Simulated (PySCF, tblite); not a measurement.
**C7H13GeN: geometry, infrared bands and NMR shifts**

What infrared bands and NMR shifts should C7H13GeN (`C=C=C[CH2][Ge@@H]([CH]=C)[NH]C`) show?

Computed with tblite 0.8.0 and PySCF 2.14.0, with density-fitted response routines of our own, on a single molecule in the gas phase. Atoms are numbered from 0 throughout.

### Step 1. The starting structure

22 atoms, charge 0, multiplicity 1; geometry from: force field or distance geometry start.

Bonds of the start (Å): C0–C1 1.31, C1–C2 1.29, C2–C3 1.50, C3–Ge4 1.93, Ge4–C5 1.92, C5–C6 1.33, Ge4–N7 1.87, N7–C8 1.43, C0–H9 1.05, C0–H10 1.07, C2–H11 1.06, C3–H12 1.10, C3–H13 1.13, Ge4–H14 1.55, C5–H15 1.09, C6–H16 1.06, C6–H17 1.10, N7–H18 1.05, C8–H19 1.10, C8–H20 1.13, C8–H21 1.13.

### Step 2. Geometry optimisation with GFN2-xTB

The job: settings as JSON, then the geometry in Å.

```
{"job": {"kind": "relax", "xc": "GFN2-xTB", "basis": "xTB"}, "charge": 0, "multiplicity": 1}
C      4.420000     0.333900     0.464500
C      3.168400    -0.036700     0.601300
C      1.937600    -0.402100     0.753100
C      0.923000     0.667900     0.487400
Ge    -0.667700     0.029400    -0.404900
C     -0.903200    -1.822200     0.052100
C     -1.506400    -2.639000    -0.803200
N     -2.108400     0.957100     0.339100
C     -2.672900     1.926300    -0.546000
H      4.831200     0.228700    -0.494700
H      4.884600     0.725400     1.346400
H      1.731600    -1.401700     1.029300
H      1.364100     1.565100     0.033900
H      0.575200     0.973400     1.515700
H     -0.582000     0.245400    -1.937600
H     -0.557600    -2.230900     0.997600
H     -1.888300    -2.347900    -1.747000
H     -1.622500    -3.686800    -0.504500
H     -2.800700     0.242400     0.675800
H     -3.403400     1.504900    -1.256300
H     -3.243800     2.665600     0.090600
H     -1.889100     2.521100    -1.094000
```

Command:

```bash
$ OMP_NUM_THREADS=1 python probes_run.py task.json out
```

The driver reads the jobs from task.json and runs them one after another.

Log:

```text
step      E/eV     max force
  0    -715.83088    2.318
  1    -716.03214    2.302
  2    -716.07228    2.957
  3    -716.15261    0.594
  4    -716.21014    0.683
  5    -716.24853    0.762
  6    -716.26941    0.409
  7    -716.28840    0.348
  8    -716.30380    0.515
  9    -716.31328    0.307
 10    -716.31906    0.172
 11    -716.32390    0.238
 12    -716.32903    0.291
 13    -716.33500    0.232
 14    -716.34161    0.207
 15    -716.34758    0.167
 16    -716.35191    0.193
 17    -716.35486    0.133
 18    -716.35720    0.146
 19    -716.35951    0.114
 20    -716.36174    0.140
 21    -716.36370    0.117
 22    -716.36553    0.133
 23    -716.36737    0.134
 24    -716.36904    0.118
 25    -716.37029    0.083
 26    -716.37124    0.071
 27    -716.37210    0.090
 28    -716.37287    0.070
 29    -716.37341    0.063
 30    -716.37379    0.057
 31    -716.37418    0.058
 32    -716.37471    0.076
 33    -716.37539    0.073
 34    -716.37609    0.068
 35    -716.37673    0.056
 36    -716.37737    0.056
 37    -716.37804    0.063
 38    -716.37872    0.062
 39    -716.37937    0.054
 40    -716.38000    0.055
 41    -716.38059    0.058
 42    -716.38120    0.055
 43    -716.38188    0.056
 44    -716.38268    0.077
 45    -716.38355    0.080
 46    -716.38431    0.072
 47    -716.38488    0.057
 48    -716.38543    0.058
 49    -716.38617    0.085
 50    -716.38722    0.101
 51    -716.38853    0.100
 52    -716.39002    0.093
 53    -716.39176    0.098
 54    -716.39389    0.149
 55    -716.39639    0.165
 56    -716.39884    0.122
 57    -716.40094    0.145
 58    -716.39884    0.336
 59    -716.40448    0.145
 60    -716.40635    0.121
 61    -716.41305    0.158
 62    -716.41497    0.091
 63    -716.41699    0.084
 64    -716.41940    0.232
 65    -716.42273    0.082
 66    -716.42406    0.076
 67    -716.42629    0.137
 68    -716.42755    0.079
 69    -716.42902    0.076
 70    -716.43050    0.090
 71    -716.43221    0.096
 72    -716.43411    0.081
 73    -716.43593    0.126
 74    -716.43850    0.098
 75    -716.44108    0.162
 76    -716.44391    0.114
 77    -716.44475    0.228
 78    -716.44860    0.119
 79    -716.45078    0.114
 80    -716.45464    0.134
 81    -716.45678    0.111
 82    -716.45950    0.098
 83    -716.46112    0.085
 84    -716.46274    0.087
 85    -716.46399    0.137
 86    -716.46484    0.143
 87    -716.46658    0.084
 88    -716.46822    0.127
 89    -716.46963    0.088
 90    -716.47076    0.059
 91    -716.47166    0.067
 92    -716.47260    0.075
 93    -716.47355    0.073
 94    -716.47435    0.087
 95    -716.47503    0.050
 96    -716.47569    0.047
 97    -716.47634    0.060
 98    -716.47700    0.126
 99    -716.47781    0.097
100    -716.47912    0.063
101    -716.47985    0.074
102    -716.48109    0.107
103    -716.48174    0.097
104    -716.48220    0.059
105    -716.48243    0.025
106    -716.48260    0.026
107    -716.48275    0.038
108    -716.48292    0.039
109    -716.48310    0.035
110    -716.48329    0.035
111    -716.48347    0.027
112    -716.48363    0.026
113    -716.48378    0.024
114    -716.48392    0.037
115    -716.48408    0.038
116    -716.48428    0.036
117    -716.48453    0.034
118    -716.48485    0.045
119    -716.48528    0.058
120    -716.48576    0.078
121    -716.48630    0.049
122    -716.48682    0.043
123    -716.48732    0.034
124    -716.48754    0.036
125    -716.48777    0.028
126    -716.48791    0.026
127    -716.48807    0.023
128    -716.48827    0.029
129    -716.48851    0.039
130    -716.48876    0.033
131    -716.48899    0.031
132    -716.48917    0.026
133    -716.48928    0.030
134    -716.48936    0.025
135    -716.48944    0.030
136    -716.48960    0.026
137    -716.48975    0.033
138    -716.48998    0.032
139    -716.49016    0.032
140    -716.49030    0.033
141    -716.49046    0.028
142    -716.49061    0.022
143    -716.49074    0.025
144    -716.49086    0.022
145    -716.49098    0.033
146    -716.49111    0.042
147    -716.49126    0.036
148    -716.49136    0.021
149    -716.49142    0.017
150    -716.49148    0.021
151    -716.49154    0.023
152    -716.49163    0.020
153    -716.49173    0.022
154    -716.49183    0.020
155    -716.49191    0.020
156    -716.49199    0.020
157    -716.49207    0.022
158    -716.49214    0.020
159    -716.49219    0.012
160    -716.49222    0.011
161    -716.49224    0.010
```

Relaxation path: (not every step is listed)

```
step  energy from step 0 (eV)  largest force (eV/Å)
   0                   0.0000                2.3175
   1                  -0.2013                2.3018
   2                  -0.2414                2.9568
   3                  -0.3217                0.5942
   4                  -0.3793                0.6833
   5                  -0.4176                0.7623
   6                  -0.4385                0.4094
   7                  -0.4575                0.3475
   8                  -0.4729                0.5147
  22                  -0.5347                0.1330
  36                  -0.5465                0.0564
  50                  -0.5563                0.1015
  64                  -0.5885                0.2322
  78                  -0.6177                0.1188
  92                  -0.6417                0.0754
 106                  -0.6517                0.0265
 120                  -0.6549                0.0777
 134                  -0.6585                0.0251
 148                  -0.6605                0.0211
 156                  -0.6611                0.0197
 157                  -0.6612                0.0218
 158                  -0.6613                0.0204
 159                  -0.6613                0.0124
 160                  -0.6613                0.0114
 161                  -0.6614                0.0100
```

Close pairs (by a distance rule), those that changed most:

```
  bond  before (Å)  after (Å)  change (Å)
C3–Ge4       1.932      2.001      +0.069
N7–H18       1.050      1.012      -0.039
C8–H20       1.130      1.092      -0.038
C8–H21       1.126      1.088      -0.038
Ge4–C5       1.922      1.958      +0.037
C3–H13       1.128      1.092      -0.035
Ge4–N7       1.868      1.837      -0.031
 C0–H9       1.049      1.079      +0.030
```

The final coordinates are the input of the step that follows.

### Step 3. Harmonic vibrations with GFN2-xTB

The job: settings as JSON, then the geometry in Å.

```
{"job": {"kind": "ir", "xc": "GFN2-xTB", "basis": "xTB"}, "charge": 0, "multiplicity": 1}
C      4.111159     0.535390    -0.160711
C      2.998327     0.100273     0.338329
C      1.874052    -0.302512     0.846482
C      0.630249     0.524672     0.882599
Ge    -0.777583    -0.188181    -0.348327
C     -1.381852    -1.994419     0.107558
C     -1.037174    -3.090234    -0.546578
N     -2.263515     0.859709    -0.088125
C     -2.273901     2.289454    -0.343388
H      4.358701     0.403218    -1.202739
H      4.848427     1.040326     0.444703
H      1.793984    -1.302467     1.256680
H      0.863270     1.555185     0.613686
H      0.212879     0.524402     1.891968
H     -0.228069    -0.192418    -1.781301
H     -2.034652    -2.074217     0.968445
H     -0.388546    -3.047625    -1.407753
H     -1.380744    -4.073715    -0.259939
H     -3.118689     0.439169    -0.428060
H     -2.332930     2.541200    -1.408378
H     -3.124036     2.748684     0.165692
H     -1.359767     2.723494     0.057522
```

Log:

```text
mode    cm-1     km/mol
  1      21.0      0.04
  2      37.3      0.01
  3      42.9      0.10
  4      65.3      0.70
  5     102.5      0.28
  6     108.4      1.21
  7     121.5      1.52
  8     165.1      3.94
  9     187.4      2.88
 10     209.0      1.04
 11     272.2      5.34
 12     288.4      6.85
 13     297.3      2.68
 14     456.6     18.68
 15     479.3     28.11
 16     498.6    119.78
 17     522.6      6.93
 18     548.6     83.45
 19     598.0     72.27
 20     616.4    157.15
 21     639.6     90.77
 22     652.8     39.79
 23     780.6    109.04
 24     850.4     28.45
 25     854.0     16.73
 26     913.6     18.94
 27     973.7      5.31
 28     985.5      9.38
 29     990.7     11.86
 30    1029.1     16.68
 31    1049.1     27.96
 32    1094.2     43.38
 33    1106.8     10.06
 34    1118.3     32.26
 35    1153.1     25.59
 36    1182.4      2.96
 37    1243.0      8.75
 38    1325.8     14.73
 39    1330.7     24.23
 40    1403.8      2.77
 41    1420.6      4.53
 42    1432.3      5.33
 43    1453.0      4.99
 44    1490.1      2.97
 45    1502.9      1.81
 46    1659.1     16.56
 47    1752.1    442.56
 48    2090.3     91.75
 49    2898.6     72.44
 50    2941.2     38.85
 51    2966.6     75.60
 52    2973.8     20.32
 53    3013.3     23.78
 54    3015.1     43.54
 55    3019.4     42.01
 56    3059.8     48.08
 57    3062.4     36.00
 58    3066.5     22.42
 59    3088.0     44.53
 60    3389.6      7.99
```

Which atoms move in the most intense modes:

```
cm⁻¹  km/mol                                  atoms
 499   119.8            N7 33 %, H18 20 %, Ge4 11 %
 549    83.5                      C5 44 %, Ge4 20 %
 616   157.2                     H14 57 %, H18 14 %
 640    90.8                      H14 43 %, C3 12 %
 781   109.0  C3 28 %, H13 23 %, H12 22 %, H14 17 %
1752   442.6                               H14 97 %
2090    91.8              C1 67 %, C2 17 %, C0 15 %
2967    75.6                               H20 91 %
```

### Step 4. Shielding tensors: PBE0/pcSseg-1

Same as in step 3 but for these lines:

```diff
@@ -1,2 +1,2 @@
-{"job": {"kind": "ir", "xc": "GFN2-xTB", "basis": "xTB"}, "charge": 0, "multiplicity": 1}
+{"job": {"kind": "nmr", "xc": "PBE0", "basis": "pcSseg-1"}, "charge": 0, "multiplicity": 1}
 C      4.111159     0.535390    -0.160711
```

With the program's defaults for keys left out, this is: GIAO PBE0/pcSseg-1 NMR shielding, non-relativistic, gas phase.

Log:

```text
coarse grid: 80936 points
cycle   1  E = -2405.2026006091  dE =  2.383e-01  |g| = 9.882e-01  |ddm| = 4.439e+00
cycle   2  E = -2405.1536328456  dE =  4.897e-02  |g| = 1.080e+00  |ddm| = 1.269e+00
cycle   3  E = -2405.3093559717  dE = -1.557e-01  |g| = 1.358e-01  |ddm| = 8.323e-01
cycle   4  E = -2405.3123143848  dE = -2.958e-03  |g| = 6.147e-02  |ddm| = 1.520e-01
cycle   5  E = -2405.3131023010  dE = -7.879e-04  |g| = 9.079e-03  |ddm| = 5.752e-02
cycle   6  E = -2405.3131196923  dE = -1.739e-05  |g| = 2.485e-03  |ddm| = 1.177e-02
cycle   7  E = -2405.3131209974  dE = -1.305e-06  |g| = 1.024e-03  |ddm| = 2.904e-03
final grid: 172328 points
cycle   8  E = -2405.3131271440  dE =  4.061e-07  |g| = 1.715e-03  |ddm| = 3.567e-03
cycle   9  E = -2405.3131256018  dE =  1.542e-06  |g| = 2.977e-03  |ddm| = 3.439e-03
cycle  10  E = -2405.3131279087  dE = -2.307e-06  |g| = 1.167e-04  |ddm| = 2.198e-03
cycle  11  E = -2405.3131279124  dE = -3.700e-09  |g| = 2.792e-05  |ddm| = 1.449e-04
cycle  12  E = -2405.3131279125  dE = -1.100e-10  |g| = 5.684e-06  |ddm| = 2.203e-05
converged SCF energy = -2405.3131279125

GIAO shielding tensors (ppm)
atom      isotropic    diamagn.    paramagn.     s11        s22        s33       span
  0 C      108.966     260.707    -151.741     23.536    133.092    170.271    146.736
  1 C      -34.283     263.864    -298.147    -71.065    -39.466      7.681     78.745
  2 C       95.482     260.232    -164.750      8.409    114.252    163.786    155.377
  3 C      166.352     253.607     -87.255    150.536    168.159    180.362     29.826
  4 Ge    1339.206    2758.938   -1419.732   1275.978   1347.086   1394.553    118.575
  5 C       42.494     261.620    -219.126    -70.709     32.519    165.671    236.380
  6 C       44.299     255.181    -210.882    -82.881     51.439    164.339    247.220
  7 N      244.996     325.449     -80.454    209.543    242.382    283.064     73.521
  8 C      152.462     243.633     -91.170    127.560    143.212    186.616     59.056
  9 H       26.841      32.000      -5.159     24.447     25.475     30.601      6.154
 10 H       26.785      27.118      -0.333     24.498     25.229     30.629      6.131
 11 H       26.375      31.253      -4.877     23.118     25.984     30.025      6.907
 12 H       29.570      34.192      -4.622     24.429     29.877     34.405      9.976
 13 H       29.990      33.061      -3.070     24.869     28.984     36.118     11.250
 14 H       26.517      32.624      -6.107     20.824     21.807     36.920     16.096
 15 H       25.255      32.717      -7.462     22.463     24.336     28.966      6.503
 16 H       25.533      33.178      -7.645     21.212     24.465     30.923      9.711
 17 H       25.179      28.277      -3.099     21.690     24.499     29.347      7.657
 18 H       32.070      33.863      -1.792     21.405     31.471     43.336     21.932
 19 H       28.810      28.916      -0.106     23.527     26.341     36.561     13.034
 20 H       28.695      27.471       1.224     23.352     26.227     36.505     13.153
 21 H       29.166      31.104      -1.938     23.820     28.809     34.870     11.050
```

It took 84 s on 1 thread of Arm Neoverse V1, shared host; peak memory 1.1 GiB.

Shifts follow as δ = σ(reference) − σ, with reference shieldings (ppm) from runs at the same level and on the same kind of geometry: ¹H TMS 31.72, ¹³C TMS 186.9, ¹⁵N NH3 267.7, ⁷³Ge GeMe4 1331. The references are single molecules in the gas phase, so shifts against H2O, NH3, PH3, H3PO4 or CFCl3 are not on the usual liquid scales and can be off by tens of ppm. Atoms listed in one row are averaged.

```
        atoms                                              environment  σ (ppm)  δ (ppm)
           C1                              central carbon of an allene    -34.3    221.2
           C5                                                alkene CH     42.5    144.4
           C6                                     terminal =CH2 carbon     44.3    142.6
           C2                terminal carbon of a cumulated C=C=C unit     95.5     91.4
           C0                terminal carbon of a cumulated C=C=C unit    109.0     78.0
           C8                                methyl carbon bonded to N    152.5     34.5
           C3                             allylic sp3 CH2 bonded to Ge    166.4     20.6
          H17                       hydrogen on a terminal =CH2 carbon    25.18     6.54
          H15                                 hydrogen on an alkene CH    25.25     6.46
          H16                       hydrogen on a terminal =CH2 carbon    25.53     6.18
          H11  hydrogen on a terminal carbon of a cumulated C=C=C unit    26.38     5.34
          H14                 hydrogen on a germanium bonded to 2 C, N    26.52     5.20
      H9, H10  hydrogen on a terminal carbon of a cumulated C=C=C unit    26.81     4.90
H19, H20, H21                  hydrogen on a methyl carbon bonded to N    28.89     2.83
          H12              hydrogen on an allylic sp3 CH2 bonded to Ge    29.57     2.15
          H13              hydrogen on an allylic sp3 CH2 bonded to Ge    29.99     1.73
          H18                   hydrogen on a nitrogen bonded to C, Ge    32.07    -0.35
          Ge4                            germanium bonded to 2 C, N, H     1339       -8
           N7                              nitrogen bonded to C, Ge, H    245.0     22.7
```

The run also stored atomic charges by several schemes (e):

```
atoms  Mulliken    IAO  Hirshfeld  ESP fit
   C0     -0.15  -0.37      -0.12    -0.54
   C1     -0.13   0.01      -0.01     0.12
   C2     -0.21  -0.19      -0.07    -0.37
   C3     -0.45  -0.50      -0.15    -0.13
  Ge4      0.90   0.89       0.41     0.64
   C5     -0.52  -0.39      -0.13    -0.33
   C6     -0.12  -0.28      -0.09    -0.33
   N7     -0.76  -0.64      -0.26    -0.82
   C8     -0.10  -0.30      -0.08     0.00
```

Mayer bond orders: C0–C1 2.08, C1–C2 1.89, C2–C3 1.04, C3–Ge4 0.91, Ge4–C5 0.89, C5–C6 1.95, Ge4–N7 0.86, N7–C8 0.98.

The fields below are evaluated on a grid from the run's orbitals.

Frontier orbitals at PBE0/pcSseg-1, with the share of their density that lies nearest to each atom:

```
orbital  energy (eV)                                               lies on
   HOMO        -6.42                 N7 57 %; H14, H18, H19 about 8 % each
   LUMO        -0.30  C5, C6 about 28 % each; H15, H16, H17 about 8 % each
```

ELF in a plane through or near 9 of the atoms.

Ten even steps from '0' (0.00) to '9' (1.00):
```
0000000000000000000000000000
0000000000000000000000000000
0000000000000000000000000000
0000000000000000000000000000
0000000000000002400130000000
0000000000000019975998000000
0000120110068009984998000000
0007996441099700266420000000
0008997775047641543640000000
0001676755655822287997000000
0000268848753526232683000000
0000156423530233640000000000
0000000000200157263100000000
0000000000000478763100000000
0000000000001463531000000000
0000000000000149991000000000
0000000000000039992000000000
0000000000000005830000000000
0000000000000000000000000000
0000000000000000000000000000
```
The map spans 14.9 Å across and 13.4 Å up, centred on the molecule. Atoms in the plane (x, y in Å): C1 (-3.0, 0.2), C5 (1.3, -2.0), N7 (2.3, 0.8), C8 (2.4, 2.2), H10 (-4.8, 1.2), H17 (1.3, -4.1), H18 (3.2, 0.3), H20 (3.2, 2.7), H21 (1.4, 2.7).

log10 of the density (e/Å³) in the same plane.

Ten even steps from ' ' (-4.0) to '@' (1.5):
```
                                                        
                                                        
                                                        
                              ....::::::..              
                          ....------------::..          
          ........  ....::::--++********++==::          
    ..::----------::--========++########**==::          
    ::--++**++++======++**++====**####**++--::          
  ..--==**######****++********++**%%%%##++==..          
    ::--++**####@@##********##%%########**==::          
    ..--==++**########******##@@##****++++--..          
      ..--====++++++**++==++**##****====--..            
        ..::::----======--==**##%%**++==::              
              ....::::::--++**####**++==::              
                      ::--++**####**==--::              
                      ..--==++####**==::..              
                        ::--==****++--::                
                          ..::--==--::..                
                              ......                    
                                                        
```
The map spans 14.9 Å across and 13.4 Å up, centred on the molecule. Atoms in the plane (x, y in Å): C1 (-3.0, 0.2), C5 (1.3, -2.0), N7 (2.3, 0.8), C8 (2.4, 2.2), H10 (-4.8, 1.2), H17 (1.3, -4.1), H18 (3.2, 0.3), H20 (3.2, 2.7), H21 (1.4, 2.7).

On the surface of density 0.002 e/bohr³ the electrostatic potential runs from -1.10 V near N7 to 1.11 V near H18.

### Step 5. Outcome

| quantity | value |
| --- | --- |
| strongest single infrared mode (GFN2-xTB) | 1752 cm⁻¹, 443 km/mol |
| zero-point energy (GFN2-xTB) | 108.1 kcal/mol |
| ¹³C shifts against TMS (PBE0/pcSseg-1) | 221.2, 144.4, 142.6, 91.4, 78.0, 34.5, 20.6 ppm |
| ¹H shifts against TMS (PBE0/pcSseg-1, means over atoms taken as alike) | 6.54, 6.46, 6.18, 5.34, 5.20, 4.90, 2.83, 2.15, 1.73, -0.35 ppm |
| ⁷³Ge shifts against GeMe4 (PBE0/pcSseg-1) | -8 ppm |
| ¹⁵N shifts against NH3 (PBE0/pcSseg-1) | 22.7 ppm |
| surface potential, least and greatest | -1.10 V and 1.11 V |

**Reading.** Over 161 steps the energy fell by 0.661 eV; of the close pairs, C3–Ge4 changed most, 1.932 to 2.001 Å. All 60 modes are real, so the xTB geometry is a minimum. The strongest single mode, at 1752 cm⁻¹, moves mainly H14. Unscaled tight-binding wavenumbers are off by several per cent, some by more. Its intensities can rank the bands wrongly. C1 (central carbon of an allene) lies farthest downfield among carbon, at 221.2 ppm; the central sp carbon of an allene is among the most deshielded carbons of hydrocarbons. At PBE0/pcSseg-1, counted by nearest atom on the grid, the HOMO lies on N7 57 %; H14, H18, H19 about 8 % each, the LUMO on C5, C6 about 28 % each; H15, H16, H17 about 8 % each. Spin-orbit coupling is left out, which matters for shieldings and couplings at and beside the heavy atoms.
